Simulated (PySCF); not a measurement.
# FeH4Se4−: ligand-field states, spin distribution, part 3 of 4

PySCF 2.14.0. Atoms count from 0.

## 6. Spin distribution: unrestricted DFT, spin states

Job settings and geometry (Å):

```
{"job": {"kind": "spin", "xc": "B3LYP"}, "charge": -1, "metal": "Fe", "open_shell": "d5"}
Fe     0.000000     0.000000     0.000000
Se     1.398518     1.398518     1.390858
H      0.224148     1.859901     2.152009
Se    -1.398518    -1.398518     1.390858
H     -0.224148    -1.859901     2.152009
Se    -1.398518     1.398518    -1.390858
H     -1.859901     0.224148    -2.152009
Se     1.398518    -1.398518    -1.390858
H      1.859901    -0.224148    -2.152009
```

With the program's defaults for keys left out, this is: unrestricted DFT energies of the spin multiplicities at one geometry, beside CASSCF and NEVPT2 of the metal shell.

The log of the run:

```text
multiplicity 6
final grid: 87040 points
cycle   1  E = -10992.7573311907  dE =  5.543e-01  |g| = 1.547e+00  |ddm| = 1.158e+00
cycle   2  E = -10978.3248486606  dE =  1.443e+01  |g| = 4.415e+00  |ddm| = 1.386e+01
cycle   3  E = -10989.3184739841  dE = -1.099e+01  |g| = 3.751e+00  |ddm| = 1.395e+01
cycle   4  E = -10990.0817049703  dE = -7.632e-01  |g| = 3.507e+00  |ddm| = 3.510e-01
cycle   5  E = -10991.7786572328  dE = -1.697e+00  |g| = 2.502e+00  |ddm| = 4.756e-01
cycle   6  E = -10992.5370424998  dE = -7.584e-01  |g| = 1.807e+00  |ddm| = 2.948e-01
cycle   7  E = -10993.1845017664  dE = -6.475e-01  |g| = 7.732e-01  |ddm| = 4.261e-01
cycle   8  E = -10993.3669449666  dE = -1.824e-01  |g| = 2.780e-01  |ddm| = 6.571e-01
cycle   9  E = -10993.3917842054  dE = -2.484e-02  |g| = 1.558e-01  |ddm| = 1.925e-01
cycle  10  E = -10993.3970968456  dE = -5.313e-03  |g| = 7.321e-02  |ddm| = 6.288e-02
cycle  11  E = -10993.3987458369  dE = -1.649e-03  |g| = 3.354e-02  |ddm| = 7.557e-02
cycle  12  E = -10993.3991191996  dE = -3.734e-04  |g| = 1.953e-03  |ddm| = 2.123e-02
cycle  13  E = -10993.3991214262  dE = -2.227e-06  |g| = 5.727e-04  |ddm| = 2.657e-03
cycle  14  E = -10993.3991218214  dE = -3.953e-07  |g| = 1.573e-04  |ddm| = 1.424e-03
converged SCF energy = -10993.3991218214
multiplicity 4
final grid: 87040 points
cycle   1  E = -10992.8970047529  dE =  3.519e-01  |g| = 1.308e+00  |ddm| = 1.114e+00
cycle   2  E = -10978.8700296859  dE =  1.403e+01  |g| = 4.254e+00  |ddm| = 8.932e+00
cycle   3  E = -10990.0513488944  dE = -1.118e+01  |g| = 3.448e+00  |ddm| = 9.064e+00
cycle   4  E = -10991.7241203760  dE = -1.673e+00  |g| = 2.525e+00  |ddm| = 5.669e-01
cycle   5  E = -10992.0269177292  dE = -3.028e-01  |g| = 2.288e+00  |ddm| = 1.123e-01
cycle   6  E = -10993.1306578843  dE = -1.104e+00  |g| = 9.226e-01  |ddm| = 5.646e-01
cycle   7  E = -10993.3472485801  dE = -2.166e-01  |g| = 2.351e-01  |ddm| = 3.610e-01
cycle   8  E = -10993.3670635588  dE = -1.981e-02  |g| = 2.119e-02  |ddm| = 2.192e-01
cycle   9  E = -10993.3675564769  dE = -4.929e-04  |g| = 1.684e-02  |ddm| = 5.164e-02
cycle  10  E = -10993.3676711642  dE = -1.147e-04  |g| = 9.150e-03  |ddm| = 1.396e-02
cycle  11  E = -10993.3677814971  dE = -1.103e-04  |g| = 8.474e-03  |ddm| = 2.501e-02
cycle  12  E = -10993.3678649136  dE = -8.342e-05  |g| = 4.150e-03  |ddm| = 2.142e-02
cycle  13  E = -10993.3679088229  dE = -4.391e-05  |g| = 1.425e-03  |ddm| = 1.996e-02
cycle  14  E = -10993.3679199955  dE = -1.117e-05  |g| = 1.217e-03  |ddm| = 6.170e-03
cycle  15  E = -10993.3679582267  dE = -3.823e-05  |g| = 9.315e-04  |ddm| = 2.197e-02
cycle  16  E = -10993.3680140958  dE = -5.587e-05  |g| = 1.870e-03  |ddm| = 5.630e-02
cycle  17  E = -10993.3680182392  dE = -4.143e-06  |g| = 4.586e-04  |ddm| = 7.074e-03
cycle  18  E = -10993.3680208786  dE = -2.639e-06  |g| = 9.680e-05  |ddm| = 1.166e-02
cycle  19  E = -10993.3680210302  dE = -1.517e-07  |g| = 1.042e-04  |ddm| = 3.190e-03
converged SCF energy = -10993.3680210302
multiplicity 2
final grid: 87040 points
cycle   1  E = -10993.0783861451  dE =  1.287e-01  |g| = 9.576e-01  |ddm| = 1.049e+00
cycle   2  E = -10979.8187951896  dE =  1.326e+01  |g| = 4.079e+00  |ddm| = 8.869e+00
cycle   3  E = -10991.4628075877  dE = -1.164e+01  |g| = 2.670e+00  |ddm| = 8.970e+00
cycle   4  E = -10992.8136916774  dE = -1.351e+00  |g| = 1.433e+00  |ddm| = 5.839e-01
cycle   5  E = -10992.8402528731  dE = -2.656e-02  |g| = 1.373e+00  |ddm| = 2.620e-01
cycle   6  E = -10992.8888433221  dE = -4.859e-02  |g| = 1.298e+00  |ddm| = 1.569e-01
cycle   7  E = -10993.1324966965  dE = -2.437e-01  |g| = 8.572e-01  |ddm| = 3.872e-01
cycle   8  E = -10993.1622651495  dE = -2.977e-02  |g| = 7.752e-01  |ddm| = 2.949e-01
cycle   9  E = -10993.1849599700  dE = -2.269e-02  |g| = 7.031e-01  |ddm| = 1.094e-01
cycle  10  E = -10993.2700780258  dE = -8.512e-02  |g| = 4.112e-01  |ddm| = 1.842e-01
cycle  11  E = -10993.3207340052  dE = -5.066e-02  |g| = 1.404e-01  |ddm| = 3.605e-01
cycle  12  E = -10993.3289394733  dE = -8.205e-03  |g| = 1.820e-02  |ddm| = 1.202e-01
cycle  13  E = -10993.3313427652  dE = -2.403e-03  |g| = 1.461e-02  |ddm| = 1.064e-01
cycle  14  E = -10993.3337071337  dE = -2.364e-03  |g| = 5.172e-02  |ddm| = 1.702e-01
cycle  15  E = -10993.3345026812  dE = -7.955e-04  |g| = 3.838e-02  |ddm| = 2.781e-02
cycle  16  E = -10993.3369316769  dE = -2.429e-03  |g| = 1.223e-02  |ddm| = 1.412e-01
cycle  17  E = -10993.3383827474  dE = -1.451e-03  |g| = 3.687e-02  |ddm| = 1.972e-01
cycle  18  E = -10993.3384373539  dE = -5.461e-05  |g| = 3.258e-02  |ddm| = 5.586e-02
cycle  19  E = -10993.3390677024  dE = -6.303e-04  |g| = 1.427e-02  |ddm| = 7.313e-02
cycle  20  E = -10993.3391978855  dE = -1.302e-04  |g| = 1.230e-02  |ddm| = 3.025e-02
cycle  21  E = -10993.3393267106  dE = -1.288e-04  |g| = 3.717e-03  |ddm| = 3.716e-02
cycle  22  E = -10993.3393655096  dE = -3.880e-05  |g| = 1.207e-03  |ddm| = 2.286e-02
cycle  23  E = -10993.3393786936  dE = -1.318e-05  |g| = 1.227e-03  |ddm| = 9.367e-03
cycle  24  E = -10993.3393901761  dE = -1.148e-05  |g| = 9.094e-04  |ddm| = 8.056e-03
cycle  25  E = -10993.3394024773  dE = -1.230e-05  |g| = 8.621e-04  |ddm| = 9.865e-03
cycle  26  E = -10993.3394152091  dE = -1.273e-05  |g| = 8.277e-04  |ddm| = 1.147e-02
cycle  27  E = -10993.3394278471  dE = -1.264e-05  |g| = 6.132e-04  |ddm| = 1.284e-02
cycle  28  E = -10993.3394438211  dE = -1.597e-05  |g| = 6.052e-04  |ddm| = 1.908e-02
cycle  29  E = -10993.3394519078  dE = -8.087e-06  |g| = 5.432e-04  |ddm| = 1.113e-02
cycle  30  E = -10993.3394584625  dE = -6.555e-06  |g| = 5.328e-04  |ddm| = 9.304e-03
cycle  31  E = -10993.3394731337  dE = -1.467e-05  |g| = 5.151e-04  |ddm| = 2.260e-02
cycle  32  E = -10993.3394982223  dE = -2.509e-05  |g| = 7.609e-04  |ddm| = 4.306e-02
cycle  33  E = -10993.3394943862  dE =  3.836e-06  |g| = 4.458e-04  |ddm| = 7.507e-03
cycle  34  E = -10993.3395185964  dE = -2.421e-05  |g| = 1.121e-03  |ddm| = 4.818e-02
cycle  35  E = -10993.3395216291  dE = -3.033e-06  |g| = 6.844e-04  |ddm| = 7.468e-03
cycle  36  E = -10993.3395302505  dE = -8.621e-06  |g| = 5.434e-04  |ddm| = 2.166e-02
cycle  37  E = -10993.3395526919  dE = -2.244e-05  |g| = 2.191e-03  |ddm| = 8.182e-02
cycle  38  E = -10993.3395525539  dE =  1.380e-07  |g| = 1.914e-03  |ddm| = 2.829e-03
cycle  39  E = -10993.3395547590  dE = -2.205e-06  |g| = 2.957e-03  |ddm| = 2.223e-02
cycle  40  E = -10993.3395550191  dE = -2.601e-07  |g| = 3.074e-03  |ddm| = 3.486e-03
SCF not converged, last energy = -10993.3395550191
restart with level shift 0.25
final grid: 87040 points
cycle   1  E = -10993.3027166761  dE = -9.566e-02  |g| = 2.246e-01  |ddm| = 6.320e-01
cycle   2  E = -10993.2965342324  dE =  6.182e-03  |g| = 3.441e-01  |ddm| = 3.371e-01
cycle   3  E = -10993.3274281714  dE = -3.089e-02  |g| = 1.047e-01  |ddm| = 1.698e-01
cycle   4  E = -10993.3284672092  dE = -1.039e-03  |g| = 1.052e-01  |ddm| = 7.085e-02
cycle   5  E = -10993.3321106811  dE = -3.643e-03  |g| = 2.237e-02  |ddm| = 6.699e-02
cycle   6  E = -10993.3327647049  dE = -6.540e-04  |g| = 9.038e-03  |ddm| = 3.703e-02
cycle   7  E = -10993.3331557465  dE = -3.910e-04  |g| = 9.012e-03  |ddm| = 2.788e-02
cycle   8  E = -10993.3335626398  dE = -4.069e-04  |g| = 7.895e-03  |ddm| = 2.971e-02
cycle   9  E = -10993.3339717936  dE = -4.092e-04  |g| = 6.777e-03  |ddm| = 3.190e-02
cycle  10  E = -10993.3343169665  dE = -3.452e-04  |g| = 6.306e-03  |ddm| = 2.881e-02
...
cycle  51  E = -10993.3395104724  dE = -6.894e-06  |g| = 1.464e-03  |ddm| = 5.995e-03
cycle  52  E = -10993.3395159883  dE = -5.516e-06  |g| = 1.070e-03  |ddm| = 5.289e-03
cycle  53  E = -10993.3395197693  dE = -3.781e-06  |g| = 7.833e-04  |ddm| = 3.888e-03
cycle  54  E = -10993.3395223854  dE = -2.616e-06  |g| = 8.001e-04  |ddm| = 3.198e-03
cycle  55  E = -10993.3395251498  dE = -2.764e-06  |g| = 6.057e-04  |ddm| = 3.422e-03
cycle  56  E = -10993.3395272477  dE = -2.098e-06  |g| = 6.325e-04  |ddm| = 3.120e-03
cycle  57  E = -10993.3395285053  dE = -1.258e-06  |g| = 4.913e-04  |ddm| = 2.090e-03
cycle  58  E = -10993.3395295533  dE = -1.048e-06  |g| = 4.892e-04  |ddm| = 2.119e-03
cycle  59  E = -10993.3395304217  dE = -8.684e-07  |g| = 4.883e-04  |ddm| = 2.017e-03
level shift removed, Fock matrix diagonalised once more
converged SCF energy = -10993.3395304217
```

Wall time 6.3 min (1 thread of Arm Neoverse V2, shared host); peak memory 1.3 GiB.

Warnings kept with the result: spin contamination in a lower multiplicity.

## 7. Spin distribution: unrestricted DFT, spin states

The job, as its differences from that of step 6:

```diff
@@ -1,2 +1,2 @@
-{"job": {"kind": "spin", "xc": "B3LYP"}, "charge": -1, "metal": "Fe", "open_shell": "d5"}
+{"job": {"kind": "spin", "xc": "PBE0"}, "charge": -1, "metal": "Fe", "open_shell": "d5"}
 Fe     0.000000     0.000000     0.000000
```

With the program's defaults for keys left out, this is: unrestricted DFT energies of the spin multiplicities at one geometry, beside CASSCF and NEVPT2 of the metal shell.

The log of the run:

```text
multiplicity 6
final grid: 87040 points
cycle   1  E = -10991.5853324088  dE =  2.043e-01  |g| = 9.826e-01  |ddm| = 8.686e-01
cycle   2  E = -10982.2515780482  dE =  9.334e+00  |g| = 4.341e+00  |ddm| = 6.817e+00
cycle   3  E = -10991.7935005538  dE = -9.542e+00  |g| = 4.049e-01  |ddm| = 6.764e+00
cycle   4  E = -10991.8182719801  dE = -2.477e-02  |g| = 3.568e-01  |ddm| = 4.754e-01
cycle   5  E = -10991.8459028337  dE = -2.763e-02  |g| = 1.685e-01  |ddm| = 1.553e-01
cycle   6  E = -10991.8552620988  dE = -9.359e-03  |g| = 1.103e-02  |ddm| = 1.184e-01
cycle   7  E = -10991.8553212063  dE = -5.911e-05  |g| = 3.398e-03  |ddm| = 1.643e-02
cycle   8  E = -10991.8553289700  dE = -7.764e-06  |g| = 3.914e-04  |ddm| = 4.495e-03
cycle   9  E = -10991.8553294905  dE = -5.205e-07  |g| = 1.902e-04  |ddm| = 1.461e-03
converged SCF energy = -10991.8553294905
multiplicity 4
final grid: 87040 points
cycle   1  E = -10991.5763525793  dE =  1.390e-01  |g| = 9.068e-01  |ddm| = 8.835e-01
cycle   2  E = -10979.9035322484  dE =  1.167e+01  |g| = 4.282e+00  |ddm| = 8.375e+00
cycle   3  E = -10991.4618861274  dE = -1.156e+01  |g| = 1.098e+00  |ddm| = 8.393e+00
cycle   4  E = -10991.4017368884  dE =  6.015e-02  |g| = 1.209e+00  |ddm| = 1.049e-01
cycle   5  E = -10991.4374723515  dE = -3.574e-02  |g| = 1.156e+00  |ddm| = 3.826e-02
cycle   6  E = -10991.7765793653  dE = -3.391e-01  |g| = 3.389e-01  |ddm| = 5.136e-01
cycle   7  E = -10991.8162132491  dE = -3.963e-02  |g| = 6.774e-02  |ddm| = 2.985e-01
cycle   8  E = -10991.8183969473  dE = -2.184e-03  |g| = 2.929e-02  |ddm| = 8.343e-02
cycle   9  E = -10991.8187065928  dE = -3.096e-04  |g| = 3.521e-03  |ddm| = 2.695e-02
cycle  10  E = -10991.8187468741  dE = -4.028e-05  |g| = 2.918e-03  |ddm| = 1.336e-02
cycle  11  E = -10991.8187661982  dE = -1.932e-05  |g| = 1.702e-03  |ddm| = 6.983e-03
cycle  12  E = -10991.8187915308  dE = -2.533e-05  |g| = 1.321e-03  |ddm| = 1.097e-02
cycle  13  E = -10991.8188099097  dE = -1.838e-05  |g| = 1.279e-03  |ddm| = 8.462e-03
cycle  14  E = -10991.8188489272  dE = -3.902e-05  |g| = 1.120e-03  |ddm| = 2.004e-02
cycle  15  E = -10991.8189151618  dE = -6.623e-05  |g| = 1.267e-03  |ddm| = 4.965e-02
cycle  16  E = -10991.8189300441  dE = -1.488e-05  |g| = 4.051e-04  |ddm| = 2.082e-02
cycle  17  E = -10991.8189345426  dE = -4.499e-06  |g| = 4.300e-04  |ddm| = 1.298e-02
cycle  18  E = -10991.8189353678  dE = -8.252e-07  |g| = 4.365e-04  |ddm| = 8.207e-03
converged SCF energy = -10991.8189353678
multiplicity 2
final grid: 87040 points
cycle   1  E = -10991.6479601954  dE =  1.839e-02  |g| = 6.519e-01  |ddm| = 8.340e-01
cycle   2  E = -10985.5381363221  dE =  6.110e+00  |g| = 3.997e+00  |ddm| = 5.806e+00
cycle   3  E = -10991.7578690870  dE = -6.220e+00  |g| = 2.301e-01  |ddm| = 5.714e+00
cycle   4  E = -10991.7700190952  dE = -1.215e-02  |g| = 9.502e-02  |ddm| = 1.541e-01
cycle   5  E = -10991.7727918444  dE = -2.773e-03  |g| = 2.734e-02  |ddm| = 5.371e-02
cycle   6  E = -10991.7737854322  dE = -9.936e-04  |g| = 2.243e-02  |ddm| = 5.879e-02
cycle   7  E = -10991.7749622813  dE = -1.177e-03  |g| = 1.127e-02  |ddm| = 6.729e-02
cycle   8  E = -10991.7755991066  dE = -6.368e-04  |g| = 1.153e-02  |ddm| = 4.064e-02
cycle   9  E = -10991.7758990762  dE = -3.000e-04  |g| = 1.145e-02  |ddm| = 1.904e-02
cycle  10  E = -10991.7762192299  dE = -3.202e-04  |g| = 1.134e-02  |ddm| = 2.036e-02
cycle  11  E = -10991.7759930408  dE =  2.262e-04  |g| = 1.344e-02  |ddm| = 3.641e-02
cycle  12  E = -10991.7755727317  dE =  4.203e-04  |g| = 2.384e-02  |ddm| = 1.062e-01
cycle  13  E = -10991.7753160176  dE =  2.567e-04  |g| = 6.206e-03  |ddm| = 1.361e-01
cycle  14  E = -10991.7753405687  dE = -2.455e-05  |g| = 5.037e-03  |ddm| = 4.135e-02
cycle  15  E = -10991.7754890038  dE = -1.484e-04  |g| = 3.292e-03  |ddm| = 6.460e-02
cycle  16  E = -10991.7755251218  dE = -3.612e-05  |g| = 7.346e-03  |ddm| = 2.421e-02
cycle  17  E = -10991.7755710814  dE = -4.596e-05  |g| = 4.977e-03  |ddm| = 1.362e-02
cycle  18  E = -10991.7756026764  dE = -3.160e-05  |g| = 2.903e-03  |ddm| = 6.740e-03
cycle  19  E = -10991.7755874504  dE =  1.523e-05  |g| = 2.687e-03  |ddm| = 5.458e-03
cycle  20  E = -10991.7755429780  dE =  4.447e-05  |g| = 3.018e-03  |ddm| = 1.785e-02
cycle  21  E = -10991.7754895727  dE =  5.341e-05  |g| = 2.178e-03  |ddm| = 2.575e-02
cycle  22  E = -10991.7754725033  dE =  1.707e-05  |g| = 2.028e-03  |ddm| = 7.288e-03
cycle  23  E = -10991.7754623485  dE =  1.015e-05  |g| = 2.219e-03  |ddm| = 1.996e-02
cycle  24  E = -10991.7754600458  dE =  2.303e-06  |g| = 2.115e-03  |ddm| = 1.006e-02
cycle  25  E = -10991.7754752439  dE = -1.520e-05  |g| = 2.089e-03  |ddm| = 6.450e-03
cycle  26  E = -10991.7754777061  dE = -2.462e-06  |g| = 2.080e-03  |ddm| = 2.030e-03
cycle  27  E = -10991.7754545322  dE =  2.317e-05  |g| = 1.795e-03  |ddm| = 1.011e-02
cycle  28  E = -10991.7753509699  dE =  1.036e-04  |g| = 2.112e-03  |ddm| = 7.443e-02
cycle  29  E = -10991.7753496078  dE =  1.362e-06  |g| = 1.063e-03  |ddm| = 1.399e-02
cycle  30  E = -10991.7753502810  dE = -6.731e-07  |g| = 4.455e-04  |ddm| = 8.430e-03
converged SCF energy = -10991.7753502810
```

Wall time 2.9 min (1 thread of Arm Neoverse V2, shared host); peak memory 1.1 GiB.

Warnings kept with the result: spin contamination in a lower multiplicity.

## 8. Ligand-field states: state-averaged CASSCF (basis x2c-TZVPall) in dichloromethane

The job, as its differences from that of step 7:

```diff
@@ -1,2 +1,2 @@
-{"job": {"kind": "spin", "xc": "PBE0"}, "charge": -1, "metal": "Fe", "open_shell": "d5"}
+{"job": {"kind": "lf", "basis": "x2c-TZVPall", "nevpt": true, "solvent": "dichloromethane"}, "charge": -1, "metal": "Fe", "open_shell": "d5"}
 Fe     0.000000     0.000000     0.000000
```

Level: state-averaged CASSCF of the metal d shell, SC-NEVPT2 on the averaged canonical orbitals, state-interaction spin-orbit coupling.

The log of the run:

```text
basis functions 264, electrons 167, active (5e, 5o)
stage 1: DIIS on the effective Fock matrix, level shift 0.30
cycle   1  E = -10976.1523508939  dE = -1.098e+04  max|g| = 3.198e+00
cycle   2  E = -10981.9921439315  dE = -5.840e+00  max|g| = 2.079e+00
cycle   3  E = -10979.2325376235  dE =  2.760e+00  max|g| = 2.817e+00
cycle   4  E = -10984.3436966985  dE = -5.111e+00  max|g| = 1.011e+00
cycle   5  E = -10984.2570371653  dE =  8.666e-02  max|g| = 9.574e-01
cycle   6  E = -10985.3157938477  dE = -1.059e+00  max|g| = 5.412e-01
cycle   7  E = -10985.7894654741  dE = -4.737e-01  max|g| = 2.711e-01
cycle   8  E = -10985.7694624441  dE =  2.000e-02  max|g| = 3.202e-01
cycle   9  E = -10985.8219066754  dE = -5.244e-02  max|g| = 2.219e-01
cycle  10  E = -10985.9020919191  dE = -8.019e-02  max|g| = 1.200e-01
cycle  11  E = -10985.9097895846  dE = -7.698e-03  max|g| = 1.146e-01
cycle  12  E = -10985.9203670026  dE = -1.058e-02  max|g| = 4.250e-02
cycle  13  E = -10985.9238661450  dE = -3.499e-03  max|g| = 4.741e-02
cycle  14  E = -10985.9226212602  dE =  1.245e-03  max|g| = 4.291e-02
cycle  15  E = -10985.9237656101  dE = -1.144e-03  max|g| = 3.942e-02
stage 2: quasi-Newton rotations from the point of smallest gradient
cycle  17  E = -10985.9252403509  dE = -1.475e-03  max|g| = 4.678e-02
cycle  18  E = -10985.9265170281  dE = -1.277e-03  max|g| = 7.068e-03
cycle  19  E = -10985.9265655661  dE = -4.854e-05  max|g| = 1.372e-03
cycle  20  E = -10985.9265766810  dE = -1.111e-05  max|g| = 8.973e-04
cycle  21  E = -10985.9265827097  dE = -6.029e-06  max|g| = 7.068e-04
cycle  22  E = -10985.9265892311  dE = -6.521e-06  max|g| = 7.392e-04
cycle  23  E = -10985.9265934236  dE = -4.193e-06  max|g| = 5.857e-04
cycle  24  E = -10985.9265949700  dE = -1.546e-06  max|g| = 2.813e-04
cycle  25  E = -10985.9265952453  dE = -2.754e-07  max|g| = 8.036e-05
cycle  26  E = -10985.9265952787  dE = -3.337e-08  max|g| = 2.805e-05
cycle  27  E = -10985.9265952828  dE = -4.076e-09  max|g| = 1.063e-05
cycle  28  E = -10985.9265952833  dE = -5.130e-10  max|g| = 3.508e-06
converged average energy = -10985.9265952833

 mult deg   label        CASSCF/cm-1   NEVPT2/cm-1
   2   2   2E                  0.0           0.0
   4   2   4E             -72361.7      112361.1
   2   1   2T1            -41992.0      218157.9
   2   2   2E             -57448.5      372758.1
   2   1   2E             -41650.8      379798.4
   2   2   2E             -66407.4      396328.4
   2   1   2T2            -61832.9      396455.6
   2   1   2E             -74942.0      405045.5
   2   2   2E             -62611.4      416906.7
   2   2   2E             -49070.9      424637.3
   2   1   2A             -35582.9      435851.8
   2   1   2E             -74052.5      436165.8
   2   2   2E             -55733.5      437128.6
   4   1   4E             -37135.2      437872.2
   4   1   4E            -134008.0      437903.7
   2   1   2A             -35242.3      441028.4
   4   1   4T2            -30345.9      446334.2
   2   1   2T1            -18467.8      446654.1
   2   1   2E             -17890.4      448012.3
   2   2   2E            -118148.7      448788.4
   6   1   6A            -127417.3      449398.8
   4   2   4E            -113950.1      450693.5
   2   1   2E              -9473.5      451187.6
   2   1   2T1             -8895.3      452530.2
   4   1   4B             -57058.8      456578.9
   4   2   4E             -29142.5      456712.3
   2   1   2A1           -111940.5      456723.3
   2   2   2E            -110197.2      456940.9
   2   2   2E              11285.5      457134.1
   2   1   2T2           -110694.8      457650.2
   2   1   2E            -109959.5      458367.6
   2   1   2B             -21213.6      458637.5
   2   1   2T2            -10167.5      459112.0
   2   2   2E             -13307.3      459475.3
   2   2   2E             -21171.1      459580.0
   2   2   2E             -15057.2      460151.0
   2   1   2E              12662.4      460701.8
   2   1   2E            -104090.5      461242.6
   4   1   4T1           -109541.7      462571.4
   2   1   2T2            -12601.1      463413.6
   2   1   2T1           -103665.9      463793.6
   4   2   4E            -107532.9      464302.7
   2   2   2E            -101685.1      464346.9
   4   1   4A            -108222.3      465484.5
   2   1   2A            -106644.9      465652.5
   4   1   4T1           -103949.5      466156.5
   2   1   2T1            -93037.2      469834.7
   2   1   2A            -100560.6      471338.9
   2   1   2T2             14562.9      472005.2
   4   1   4B             -99987.4      473306.1
   2   1   2T2            -37688.0      473509.5
   4   1   4A            -100042.0      473511.1
   2   2   2E             -96135.2      473738.6
   2   1   2B             -99575.4      473814.5
   2   1   2E              -9061.6      473862.0
   4   1   4B             -99216.1      473961.0
   2   1   2B             -99456.0      474143.8
   4   2   4E             -86331.5      474340.3
   2   2   2E             -11367.1      475774.2
   2   2   2E             -89626.1      477284.5

spin-orbit levels / cm-1
      0.00  x2  2E 1.00
    194.22  x2  2E 1.00
 112329.99  x2  4E 1.00
 112414.52  x2  4E 1.00
 112499.87  x2  4E 1.00
 112586.04  x2  4E 1.00
 218254.29  x2  2T1 1.00
 372798.82  x2  2E 1.00
 372903.57  x2  2E 1.00
 379892.97  x2  2E 1.00
 396203.13  x2  2E 1.00
 396538.23  x2  2T2 0.94 2E 0.05
 396651.82  x2  2E 0.94 2T2 0.05
 405148.90  x2  2E 1.00
 416909.14  x2  2E 1.00
 417092.74  x2  2E 1.00
 424521.80  x2  2E 1.00
 424941.08  x2  2E 1.00
 435912.79  x2  2A 0.98
 436239.48  x2  2E 0.98
 437013.92  x2  2E 0.98
 437452.97  x2  2E 0.97
 437918.60  x2  4E 0.69 4E 0.31
 437949.17  x2  4E 0.82 4E 0.17
 437991.91  x2  4E 0.83 4E 0.17
 438021.62  x2  4E 0.69 4E 0.31
 441147.43  x2  2A 0.99
 446415.02  x2  4T2 1.00
 446430.53  x2  4T2 1.00
 446683.44  x2  2T1 0.97
```

Run time: 72 s. Hardware: 1 thread of Arm Neoverse V2, shared host; peak memory 0.91 GiB.

Warnings kept with the result: an active orbital is not mainly the metal shell.

An active orbital is only 15 % metal, under the run's own bar for a metal shell, so levels, ζ, ground spin and magnetism of this run may not be those of the metal's shell and are not read here.

(Continued in part 4 of 4.)
